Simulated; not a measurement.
# BaHf3H2: one candidate of a structure search, part 2 of 2

Aim: relax a trial structure of BaHf3H2 and see where it ends.

DFT PBE, scalar-relativistic, plane waves, PAW. The steps go on from the part before.

## (4) Coarse relaxation, continued

The end of the coarse run is made exact in the group found at a tolerance of 0.06 Å and reduced to its primitive cell.

The input, input.yaml:

```yaml
crystal:
  lattice:
    - [1.6134074208, -8.4544657124, 0.0]
    - [1.6134074208, 8.4544657124, 0.0]
    - [0.0, 0.0, 5.6263473052]
  atoms:
    - { symbol: Ba, position: [0.0, 0.0, 0.0] }
    - { symbol: Hf, position: [0.5, 0.5, 0.5] }
    - { symbol: Hf, position: [0.318010173, 0.681989827, 0.0] }
    - { symbol: Hf, position: [0.681989827, 0.318010173, 0.0] }
    - { symbol: H, position: [0.0722138898, 0.9277861102, 0.5] }
    - { symbol: H, position: [0.9277861102, 0.0722138898, 0.5] }
basis:
  ecutwfc: 420
kpoints:
  mp_grid: { grid: [6, 6, 4] }
hamiltonian:
  xc: pbe
scf:
  occupations: { method: gaussian, width: 0.1 }
  lower_state_search: "off"
output:
  forces: true
  stress: true
  eigenvalues: true
relax:
  adjacent_minimum: "off"
  f_tol: 0.04
  max_steps: 70
  cell: { stress_tol: 0.4 }
```

Started as:

```
$ dft run input.yaml --threads 1 --pin off --max-ram 2560MiB --backend cpu --events-out ev --progress --plain --runs-dir out
```

The program printed (excerpt; [...] marks lines left out):

```text
[...]
relax step   4: F+E_penalty+E_count = -53139.26572649 eV  Δ(F+E_penalty+E_count) = +4.514e-4 eV  max|allowed force component| = 2.648e-2 eV/Å  Δτ_max = 0.0000 Å  P = -0.068 GPa  Ω = 152.026 Å³  stress off target by 2.37e-1 GPa  SCF on the basis re-selected at this cell (its energy is not [...]
SCF converged after 5 iterations
Free energy (F): -53139.265726 eV
[...]
E sigma→0 (E₀):  -53139.240927 eV
Entropy (-TS):   -0.049599 eV (-8.267 meV/atom)
Fermi energy:    10.396850 eV
[...]
--- Forces (eV/Å), atoms counted from 1 ---
  atom   1  Ba     0.00000000     0.00000000     0.00000000
  atom   2  Hf     0.00000000     0.00000000     0.00000000
  atom   3  Hf     0.00000000     0.02647903     0.00000000
  atom   4  Hf     0.00000000    -0.02647903     0.00000000
  atom   5  H      0.00000000     0.01367120     0.00000000
[...]
        0.000000      -0.024412       0.000000
        0.000000       0.000000       0.058393
  P = ⅓ Tr σ = -0.0676 GPa (-0.676 kbar)
--- Band table (eV; the first three rows and the last of 39) ---
[...]
--- Relaxed structure (3 steps of the walk, 3 accepted, 1 SCFs on fresh bases) ---
  F+E_penalty+E_count = -53139.26572649 eV   max|allowed force component| = 2.648e-2 eV/Å   (the final SCF, on the basis selected at the relaxed cell)
  cell:  # Å, volume = 152.0258 Å³
    - [1.5947714940387112, -8.457162260563443, 0.0]
    - [1.5947714940387112, 8.457162260563443, 0.0]
    - [0.0, 0.0, 5.635912928801033]
  atoms:
    - { symbol: Ba, position: [0.0, 0.0, 0.0] }
    - { symbol: Hf, position: [0.5000000000000001, 0.5000000000000001, 0.5] }
    - { symbol: Hf, position: [0.3193795722795871, 0.6806204277204131, 0.0] }
    - { symbol: Hf, position: [0.6806204277204131, 0.3193795722795871, 0.0] }
    - { symbol: H, position: [0.07405658964821216, 0.9259434103517881, 0.5] }
    - { symbol: H, position: [0.9259434103517881, 0.07405658964821216, 0.5] }
```

Wall time 73 s (1 thread of Intel Xeon Platinum 8259CL at 2.50GHz (Skylake/Cascade Lake), shared host); peak memory 0.61 GiB.

## (5) Final relaxation

The end of the coarse run is made exact in the group found at a tolerance of 0.06 Å and reduced to its primitive cell.

The input, input.yaml:

```yaml
crystal:
  lattice:
    - [1.594771494, -8.4571622606, 0.0]
    - [1.594771494, 8.4571622606, 0.0]
    - [0.0, 0.0, 5.6359129288]
  atoms:
    - { symbol: Ba, position: [0.0, 0.0, 0.0] }
    - { symbol: Hf, position: [0.5, 0.5, 0.5] }
    - { symbol: Hf, position: [0.3193795723, 0.6806204277, 0.0] }
    - { symbol: Hf, position: [0.6806204277, 0.3193795723, 0.0] }
    - { symbol: H, position: [0.0740565896, 0.9259434104, 0.5] }
    - { symbol: H, position: [0.9259434104, 0.0740565896, 0.5] }
basis:
  ecutwfc: 420
kpoints:
  mp_grid: { grid: [12, 12, 8] }
hamiltonian:
  xc: pbe
scf:
  occupations: { method: gaussian, width: 0.1 }
output:
  forces: true
  stress: true
  eigenvalues: true
relax:
  adjacent_minimum: "off"
  f_tol: 0.01
  max_steps: 80
  cell: { stress_tol: 0.05 }
```

Started as:

```
$ dft run input.yaml --threads 1 --pin off --max-ram 2560MiB --backend cpu --events-out ev --progress --plain --runs-dir out
```

The program printed:

```text
Warning: RAYON_NUM_THREADS=1 ignored (pool sized by the plan → 1); use --threads N
basis.fft_grid_basis auto: the FFT boxes are laid along the combinations [[1, 1, 0], [0, 1, 0], [0, 0, 1]] of the cell's own vectors, 3.190, 8.606 and 5.636 Å long. The dense box has 24×60×40 points. Along the cell's own vectors, as sized, it would have 60×60×40, 2.50 times as many. Of the 8 symmetry operations that the crystal satisfies within crystal.symmetry.tolerance (time reversal apart; of a slab, those that keep its plane) the dense box along the cell's own vectors carries 8, and the one as laid loses 4 of those. basis.fft_grid_basis: typed keeps the cell's own vectors: state it where this run's energies or levels are differenced outside the engine with another run's, or held beside a run that keeps those vectors.
[... 10 set-up lines as earlier in the session ...]
Crystal: 6 atoms, lattice volume = 152.026 Å³
Basis set: ecut = 420 eV, 3011 PW (Γ), FFT grids on a1+a2, a2, a3, exchange–correlation on 48×120×80 points (8 copies of the dense FFT grid, shifted against one another)
Bands: 54, of which v1, the nominal top of the filled ones, is band 45 counted from 1 (44 counted from 0)
[... 1 set-up line as earlier in the session ...]
Space group: Cmmm (ITA 65), of the structure as read, at distance tolerance 5.3e-5 Å
k-points: 215 of 1152
[... 10 set-up lines as earlier in the session ...]
SCF iter   1: F=—  HF=-53139.384237 eV  |F-HF|=—  |Δ(HF+E_count)|=         —  Δρ=7.49e-3  dr2=5.46e-1  ethr=1.77e-3  ⟨swp⟩=6.7  Hψ=43836  notcnv=0
preconditioner: auto → LDOS  [metal: Δε(μ)=0.002 eV  Ē_g=11.257 eV  σ=0.100 eV  W_gap=0.01  n_scr=42 (ndim 8)  ℏωp=24.1 eV  f_vac=0.149  D(μ)=7.32/eV (n_scr^D=66)  β→1.0]
SCF iter   2: F=—  HF=-53139.350786 eV  |F-HF|=—  |Δ(HF+E_count)|=   3.35e-2  Δρ=2.21e-3  dr2=1.59e-2  ethr=6.07e-4  ⟨swp⟩=2.0  Hψ=14351  notcnv=0  defer=278
SCF iter   3: F=—  HF=-53139.350700 eV  |F-HF|=—  |Δ(HF+E_count)|=   8.61e-5  Δρ=1.22e-3  dr2=6.66e-3  ethr=1.76e-5  ⟨swp⟩=2.0  Hψ=20792  notcnv=0  defer=278
SCF iter   4: F=—  HF=-53139.349816 eV  |F-HF|=—  |Δ(HF+E_count)|=   8.84e-4  Δρ=5.52e-4  dr2=5.27e-4  ethr=7.40e-6  ⟨swp⟩=2.0  Hψ=20380  notcnv=0  defer=278
SCF iter   5: F=—  HF=-53139.349366 eV  |F-HF|=—  |Δ(HF+E_count)|=   4.50e-4  Δρ=1.38e-4  dr2=3.49e-5  ethr=5.86e-7  ⟨swp⟩=2.9  Hψ=20513  notcnv=0  defer=278
SCF iter   6: F=—  HF=-53139.349404 eV  |F-HF|=—  |Δ(HF+E_count)|=   3.83e-5  Δρ=3.39e-5  dr2=3.65e-6  ethr=3.88e-8  ⟨swp⟩=2.0  Hψ=20058  notcnv=0  defer=235
SCF iter   7: F=—  HF=-53139.349405 eV  |F-HF|=—  |Δ(HF+E_count)|=   2.21e-7  Δρ=1.42e-5  dr2=5.33e-7  ethr=4.05e-9  ⟨swp⟩=2.0  Hψ=20456  notcnv=0  defer=234
SCF iter   8: F=-53139.349404 eV  HF=-53139.349405 eV  |F-HF|=5.75e-8  |Δ(HF+E_count)|=   3.67e-8  Δρ=4.67e-6  dr2=8.01e-8  ethr=1.11e-10  ⟨swp⟩=10.6  Hψ=61973  notcnv=0
SCF 1 converged in 8 iterations: F = -53139.349404 eV  dr2 = 8.01e-8
relax step   1: F+E_penalty+E_count = -53139.34940447 eV  Δ(F+E_penalty+E_count) = +0.000e0 eV  max|allowed force component| = 1.147e-1 eV/Å  Δτ_max = 0.0000 Å  P = +0.021 GPa  Ω = 152.026 Å³  (8 SCF iters, dr2 threshold 1.00e-7 eV, accepted)
Crystal: 6 atoms, lattice volume = 153.015 Å³
Initial density: handed on by an earlier stage of this run
Initial wavefunctions: those handed on with the density
iter 1 solved again at ethr=6.05e-5 eV; its pass at ethr=3.10e-3 eV (dr2=5.44e-2 eV) is discarded
SCF iter   1: F=—  HF=-53139.354538 eV  |F-HF|=—  |Δ(HF+E_count)|=         —  Δρ=2.61e-3  dr2=5.49e-2  ethr=6.05e-5  ⟨swp⟩=1.2  Hψ=42681  notcnv=0
preconditioner: auto → LDOS  [metal: Δε(μ)=0.004 eV  Ē_g=11.245 eV  σ=0.100 eV  W_gap=0.02  n_scr=42 (ndim 8)  ℏωp=24.0 eV  f_vac=0.156  D(μ)=8.08/eV (n_scr^D=76)  β→1.0]
SCF iter   2: F=—  HF=-53139.350260 eV  |F-HF|=—  |Δ(HF+E_count)|=   4.28e-3  Δρ=1.01e-3  dr2=4.12e-3  ethr=6.05e-5  ⟨swp⟩=1.2  Hψ=12012  notcnv=0
SCF iter   3: F=—  HF=-53139.350200 eV  |F-HF|=—  |Δ(HF+E_count)|=   6.00e-5  Δρ=6.32e-4  dr2=6.93e-4  ethr=4.58e-6  ⟨swp⟩=2.0  Hψ=21218  notcnv=0
SCF iter   4: F=—  HF=-53139.349943 eV  |F-HF|=—  |Δ(HF+E_count)|=   2.57e-4  Δρ=2.16e-4  dr2=1.14e-4  ethr=7.70e-7  ⟨swp⟩=2.0  Hψ=21338  notcnv=0
SCF iter   5: F=—  HF=-53139.349953 eV  |F-HF|=—  |Δ(HF+E_count)|=   1.01e-5  Δρ=8.48e-5  dr2=2.78e-5  ethr=1.26e-7  ⟨swp⟩=2.0  Hψ=21246  notcnv=0
SCF iter   6: F=—  HF=-53139.349953 eV  |F-HF|=—  |Δ(HF+E_count)|=   4.98e-7  Δρ=4.22e-5  dr2=5.88e-6  ethr=3.09e-8  ⟨swp⟩=2.0  Hψ=21233  notcnv=0
SCF iter   7: F=—  HF=-53139.349952 eV  |F-HF|=—  |Δ(HF+E_count)|=   2.27e-7  Δρ=1.43e-5  dr2=9.11e-7  ethr=6.53e-9  ⟨swp⟩=2.6  Hψ=21130  notcnv=0
SCF iter   8: F=-53139.349952 eV  HF=-53139.349952 eV  |F-HF|=1.61e-8  |Δ(HF+E_count)|=   2.71e-8  Δρ=3.37e-6  dr2=3.25e-8  ethr=6.67e-10  ⟨swp⟩=6.0  Hψ=47395  notcnv=0
the search or the solves at the SCF's close seem to have found levels that the self-consistency loop had missed (the run counts 3). By its estimate they hold under 1e-12 electrons; where the run keeps them, the occupations were computed again with them
SCF 2 converged in 8 iterations: F = -53139.349952 eV  dr2 = 3.25e-8
relax step   2: F+E_penalty+E_count = -53139.34995244 eV  Δ(F+E_penalty+E_count) = -5.480e-4 eV  max|allowed force component| = 1.249e-1 eV/Å  Δτ_max = 0.0256 Å  P = +0.086 GPa  Ω = 153.015 Å³  energy of the carried Pulay correction = -2.855e-4 eV  (8 SCF iters, dr2 threshold 6.00e-7 eV, accepted)
Crystal: 6 atoms, lattice volume = 152.769 Å³
iter 1 solved again at ethr=1.12e-5 eV; its pass at ethr=3.10e-3 eV (dr2=1.01e-2 eV) is discarded
SCF iter   1: F=—  HF=-53139.352014 eV  |F-HF|=—  |Δ(HF+E_count)|=         —  Δρ=1.11e-3  dr2=1.02e-2  ethr=1.12e-5  ⟨swp⟩=1.1  Hψ=41106  notcnv=0
preconditioner: auto → LDOS  [metal: Δε(μ)=0.004 eV  Ē_g=11.218 eV  σ=0.100 eV  W_gap=0.02  n_scr=42 (ndim 8)  ℏωp=24.0 eV  f_vac=0.155  D(μ)=7.94/eV (n_scr^D=76)  β→1.0]
SCF iter   2: F=—  HF=-53139.351251 eV  |F-HF|=—  |Δ(HF+E_count)|=   7.63e-4  Δρ=4.41e-4  dr2=8.73e-4  ethr=1.12e-5  ⟨swp⟩=1.0  Hψ=11620  notcnv=0
SCF iter   3: F=—  HF=-53139.351246 eV  |F-HF|=—  |Δ(HF+E_count)|=   4.65e-6  Δρ=3.09e-4  dr2=1.54e-4  ethr=9.71e-7  ⟨swp⟩=2.0  Hψ=21188  notcnv=0
SCF iter   4: F=—  HF=-53139.351221 eV  |F-HF|=—  |Δ(HF+E_count)|=   2.54e-5  Δρ=8.24e-5  dr2=1.81e-5  ethr=1.71e-7  ⟨swp⟩=2.0  Hψ=21329  notcnv=0
SCF iter   5: F=—  HF=-53139.351216 eV  |F-HF|=—  |Δ(HF+E_count)|=   5.51e-6  Δρ=3.27e-5  dr2=4.40e-6  ethr=2.01e-8  ⟨swp⟩=2.0  Hψ=21234  notcnv=0
SCF iter   6: F=—  HF=-53139.351215 eV  |F-HF|=—  |Δ(HF+E_count)|=   2.40e-7  Δρ=1.59e-5  dr2=7.21e-7  ethr=4.89e-9  ⟨swp⟩=2.0  Hψ=21239  notcnv=0
SCF iter   7: F=-53139.351215 eV  HF=-53139.351215 eV  |F-HF|=7.58e-8  |Δ(HF+E_count)|=   3.06e-8  Δρ=5.24e-6  dr2=1.12e-7  ethr=6.67e-10  ⟨swp⟩=6.4  Hψ=46126  notcnv=0
SCF 3 converged in 7 iterations: F = -53139.351215 eV  dr2 = 1.12e-7
relax step   3: F+E_penalty+E_count = -53139.35121527 eV  Δ(F+E_penalty+E_count) = -1.263e-3 eV  max|allowed force component| = 4.282e-3 eV/Å  Δτ_max = 0.0084 Å  P = +0.002 GPa  Ω = 152.769 Å³  energy of the carried Pulay correction = -2.147e-4 eV  (7 SCF iters, dr2 threshold 6.00e-7 eV, accepted)
Initial wavefunctions: pseudopotential atomic-orbital guess (no wavefunctions were taken with the density)
iter 1 solved again at ethr=5.26e-7 eV; its pass at ethr=3.10e-3 eV (dr2=4.74e-4 eV) is discarded
SCF iter   1: F=—  HF=-53139.351385 eV  |F-HF|=—  |Δ(HF+E_count)|=         —  Δρ=3.33e-5  dr2=1.77e-7  ethr=5.26e-7  ⟨swp⟩=3.0  Hψ=75346  notcnv=0
eigensolver tolerance schedule: the retry pair's looser diagonalisation over-reported the residual by 2676.39 of it (diagonalisation noise at 0.83 of the residual, at the tolerance the schedule requests for it); recorded, not acted on — ethr = c·dr2/N_el stays at c = 1.0e-1
preconditioner: auto → LDOS  [metal: Δε(μ)=0.003 eV  Ē_g=11.227 eV  σ=0.100 eV  W_gap=0.02  n_scr=42 (ndim 8)  ℏωp=24.0 eV  f_vac=0.155  D(μ)=7.98/eV (n_scr^D=76)  β→1.0]
SCF iter   2: F=—  HF=-53139.351465 eV  |F-HF|=—  |Δ(HF+E_count)|=   7.98e-5  Δρ=4.71e-6  dr2=2.49e-8  ethr=1.97e-10  ⟨swp⟩=3.2  Hψ=30474  notcnv=0
SCF iter   3: F=—  HF=-53139.351464 eV  |F-HF|=—  |Δ(HF+E_count)|=   2.22e-7  Δρ=3.68e-6  dr2=2.34e-8  ethr=2.77e-11  ⟨swp⟩=3.0  Hψ=25733  notcnv=0
SCF iter   4: F=—  HF=-53139.351465 eV  |F-HF|=—  |Δ(HF+E_count)|=   1.55e-7  Δρ=1.60e-6  dr2=6.09e-9  ethr=2.60e-11  ⟨swp⟩=2.0  Hψ=19717  notcnv=0
SCF iter   5: F=—  HF=-53139.351465 eV  |F-HF|=—  |Δ(HF+E_count)|=   2.65e-8  Δρ=4.77e-7  dr2=5.79e-10  ethr=6.76e-12  ⟨swp⟩=2.0  Hψ=19521  notcnv=0
SCF iter   6: F=-53139.351465 eV  HF=-53139.351465 eV  |F-HF|=7.28e-11  |Δ(HF+E_count)|=  9.82e-10  Δρ=1.04e-7  dr2=1.70e-11  ethr=1.00e-12  ⟨swp⟩=4.8  Hψ=57139  notcnv=0
SCF 4 converged in 6 iterations: F = -53139.351465 eV  dr2 = 1.70e-11
relax step   4: F+E_penalty+E_count = -53139.35146462 eV  Δ(F+E_penalty+E_count) = -2.493e-4 eV  max|allowed force component| = 4.210e-3 eV/Å  Δτ_max = 0.0000 Å  P = +0.003 GPa  Ω = 152.769 Å³  stress off target by 2.94e-2 GPa  SCF on the basis re-selected at this cell (its energy is not comparable with the rows above)  (6 SCF iters)
basis re-selected at this cell: Δ(F+E_penalty+E_count) = -2.493e-4 eV, ΔP = +0.001 GPa vs the last step (what re-selecting the basis moved, of the pressure what is left beyond the Pulay correction that the steps carried, after the strain that the cell walked since its last selection, with what the two solves' SCF thresholds leave and, on support functions, any second-order correction that the steps lacked; it is no measure of the basis error at this ecutwfc). This SCF's stress stands 2.94e-2 GPa from its target on what of the cell is left free (relax.cell.stress_tol is 5.00e-2 GPa) and its largest allowed force component is 4.21e-3 eV/Å (relax.f_tol is 1.00e-2 eV/Å): within both
SCF converged after 6 iterations
Free energy (F): -53139.351465 eV
Harris-Foulkes:  -53139.351465 eV  (|F-HF|=7.28e-11)
Internal energy: -53139.311579 eV  (E = F + TS)
E sigma→0 (E₀):  -53139.331522 eV
Entropy (-TS):   -0.039886 eV (-6.648 meV/atom)
Fermi energy:    10.337616 eV
--- Per-component energies (eV) ---
  E_band       = -677.357777
  E_kinetic    = 1469.080451
  E_local      = -22788.634829  (includes V_loc(G=0)·N_el)
  E_nonlocal   = -3672.582500
  E_hartree    = 10517.968209
  E_xc         = -1083.223339
  E_vxc        = -953.629732  (∫ρ·V_xc dr)
  E_paw        = -26008.931287  (= ΣΔE_a)
  E_vpaw       = 4232.474557  (= ΣTr[D̂ρ^β])
  E_aug_tail   = -0.002308  (compensation charges beyond the density's cutoff)
  E_ewald      = -11572.985977
  E_smearing   = -0.039886  (= −TS)
  E_closure    = 0.000000  (closes the sum)
  Σ components = -53139.351465   (vs F -53139.351465, Δ=0.00e0)
--- Forces (eV/Å), atoms counted from 1 ---
  atom   1  Ba    -0.00000000     0.00000000     0.00000000
  atom   2  Hf    -0.00000000     0.00000000     0.00000000
  atom   3  Hf    -0.00000000    -0.00420979     0.00000000
  atom   4  Hf     0.00000000     0.00420979     0.00000000
  atom   5  H      0.00000000     0.00098858     0.00000000
  atom   6  H     -0.00000000    -0.00098858     0.00000000
  max |Σ_I F_I| component: 8.67e-19 eV/Å
--- Stress (GPa, compression-positive) ---
        0.025222       0.000000      -0.000000
        0.000000       0.011975       0.000000
       -0.000000       0.000000      -0.029406
  P = ⅓ Tr σ = 0.0026 GPa (0.026 kbar)
--- Band table (eV; the first three rows and the last of 215) ---
  k-point 0: bands = ["-51.9912", "-51.9103", "-51.8165", "-20.9347", "-20.8069", "-20.6802", "-20.6113", "-20.5663", "-20.4510", "-20.2205", "-20.1815", "-20.1728", "-17.3617", "-2.8045", "-2.7829", "-1.9960", "-1.9806", "-1.9666", "-1.9663", "-1.9501", "-1.9353", "-1.9275", "-1.9270", "-1.9219", "-1.9070", "-1.8942", "-1.8915", "-1.8748", "-1.8518", "-1.8471", "-1.8396", "-1.7991", "-1.7765", "-1.7721", "-1.7391", "-1.6983", "-0.9900", "3.5026", "5.9226", "6.9404", "8.2299", "9.0344", "9.1132", "9.7648", "10.1071", "10.6251", "11.5835", "11.6515", "12.0587", "12.0712", "12.5784", "12.5862", "12.6540", "13.2567"]
  k-point 1: bands = ["-51.9912", "-51.9103", "-51.8165", "-20.9348", "-20.8069", "-20.6803", "-20.6111", "-20.5694", "-20.4510", "-20.2206", "-20.1815", "-20.1728", "-17.3548", "-2.8260", "-2.8044", "-1.9960", "-1.9805", "-1.9666", "-1.9663", "-1.9501", "-1.9353", "-1.9275", "-1.9269", "-1.9219", "-1.9070", "-1.8942", "-1.8915", "-1.8748", "-1.8518", "-1.8480", "-1.8419", "-1.7978", "-1.7765", "-1.7721", "-1.7403", "-1.6974", "-0.9954", "3.6004", "5.9338", "6.9113", "8.1569", "9.2043", "9.2165", "9.7621", "10.0327", "10.7244", "11.6243", "11.6542", "11.7960", "12.0468", "12.6737", "12.6739", "12.6999", "13.2190"]
  k-point 2: bands = ["-51.9912", "-51.9103", "-51.8165", "-20.9351", "-20.8069", "-20.6807", "-20.6106", "-20.5770", "-20.4509", "-20.2206", "-20.1814", "-20.1728", "-17.3380", "-2.9277", "-2.8042", "-1.9961", "-1.9805", "-1.9665", "-1.9663", "-1.9501", "-1.9353", "-1.9275", "-1.9268", "-1.9220", "-1.9069", "-1.8942", "-1.8915", "-1.8748", "-1.8516", "-1.8501", "-1.8468", "-1.7949", "-1.7765", "-1.7722", "-1.7427", "-1.6950", "-1.0088", "3.8404", "5.9516", "6.8436", "8.0528", "9.4312", "9.5978", "9.7690", "9.9402", "10.8655", "11.5395", "11.6608", "11.7399", "11.8716", "12.7309", "12.7811", "12.9333", "13.1635"]
  k-point 214: bands = ["-51.9912", "-51.9103", "-51.8165", "-20.9322", "-20.8072", "-20.6804", "-20.6106", "-20.5896", "-20.4510", "-20.2232", "-20.1813", "-20.1727", "-17.3124", "-3.0655", "-2.8166", "-1.9969", "-1.9777", "-1.9673", "-1.9657", "-1.9525", "-1.9351", "-1.9294", "-1.9275", "-1.9215", "-1.9072", "-1.8951", "-1.8915", "-1.8747", "-1.8532", "-1.8522", "-1.8494", "-1.7907", "-1.7765", "-1.7723", "-1.7450", "-1.6913", "-1.0289", "4.2022", "6.4174", "6.7295", "7.6264", "9.2904", "9.6974", "9.7111", "10.4241", "11.4346", "11.4886", "11.6831", "11.7869", "11.8232", "12.0991", "12.3906", "12.8150", "13.2281"]
--- Relaxed structure (3 steps of the walk, 3 accepted, 1 SCFs on fresh bases) ---
  F+E_penalty+E_count = -53139.35146462 eV   max|allowed force component| = 4.210e-3 eV/Å   (the final SCF, on the basis selected at the relaxed cell)
  cell:  # Å, volume = 152.7694 Å³
    - [1.6009602248402917, -8.47424757927083, 1.2712917648380298e-33]
    - [1.6009602248402917, 8.47424757927083, 3.102385597330076e-33]
    - [8.135026136340373e-33, 6.101269602255279e-34, 5.6302124000557106]
  atoms:
    - { symbol: Ba, position: [3.4186476553301365e-20, -3.4186476553301545e-20, 4.630857426218969e-35] }
    - { symbol: Hf, position: [0.5, 0.5, 0.5] }
    - { symbol: Hf, position: [0.3187557051564895, 0.6812442948435107, -1.920977105293667e-34] }
    - { symbol: Hf, position: [0.6812442948435107, 0.3187557051564895, -1.4938213878619869e-34] }
    - { symbol: H, position: [0.07302769832074812, 0.9269723016792522, 0.5] }
    - { symbol: H, position: [0.9269723016792522, 0.07302769832074812, 0.5] }
```

Wall time 6.8 min (1 thread of Intel Xeon Platinum 8259CL at 2.50GHz (Skylake/Cascade Lake), shared host); peak memory 1.3 GiB.

Step by step:

| step | E - E(step 1) (eV/cell) | largest force component (eV/Å) | pressure (GPa) | volume (Å³) |
| --- | --- | --- | --- | --- |
| 1 | 0.0000 | 0.1147 | 0.02 | 152.03 |
| 2 | -0.0005 | 0.1249 | 0.09 | 153.02 |
| 3 | -0.0018 | 0.0043 | 0.00 | 152.77 |
| 4 | -0.0021 | 0.0042 | 0.00 | 152.77 |

Step 1 is the start. Step 4 repeats the geometry before it on a plane-wave basis chosen anew for that cell, so its energy need not be comparable with the rows above.

Lengths and angles in the start's conventional setting:

|  | before | after | change |
| --- | --- | --- | --- |
| a (Å) | 3.190 | 3.202 | +0.4 % |
| b (Å) | 16.914 | 16.948 | +0.2 % |
| c (Å) | 5.636 | 5.630 | -0.1 % |
| volume (Å³/atom) | 25.34 | 25.46 | +0.5 % |
| shortest distance (Å) | 2.028 | 2.024 | -0.2 % |
| space group (0.01 Å) | Cmmm | Cmmm | same |

Forces and stress were held to the start's 8 operations: a distortion of lower symmetry was not tested.

## (6) Results

The summary covers parts 1 to 2. Changes of volume or cell count from the first structure of part 1.

| quantity | value |
| --- | --- |
| symmetry at the end (tolerance 0.05 Å) | space group Cmmm (No. 65) |
| conventional cell | a = 3.202 Å, b = 16.948 Å, c = 5.630 Å, α = 90.00°, β = 90.00°, γ = 90.00° |
| volume | 25.46 Å³/atom |
| energy over the elements (uncorrected; H, N, O, F and Cl as molecules) | +1.01 eV/atom |
| gap on the mesh | none (metal) |

The space group Cmmm (No. 65) is kept, and the volume per atom grows by 31.8 % from the first guess. With a positive formation energy it can't be a ground state. No finished test with a distortion of lower symmetry is shown, so the end may be a saddle point. The runs treat Hf without spin-orbit coupling.
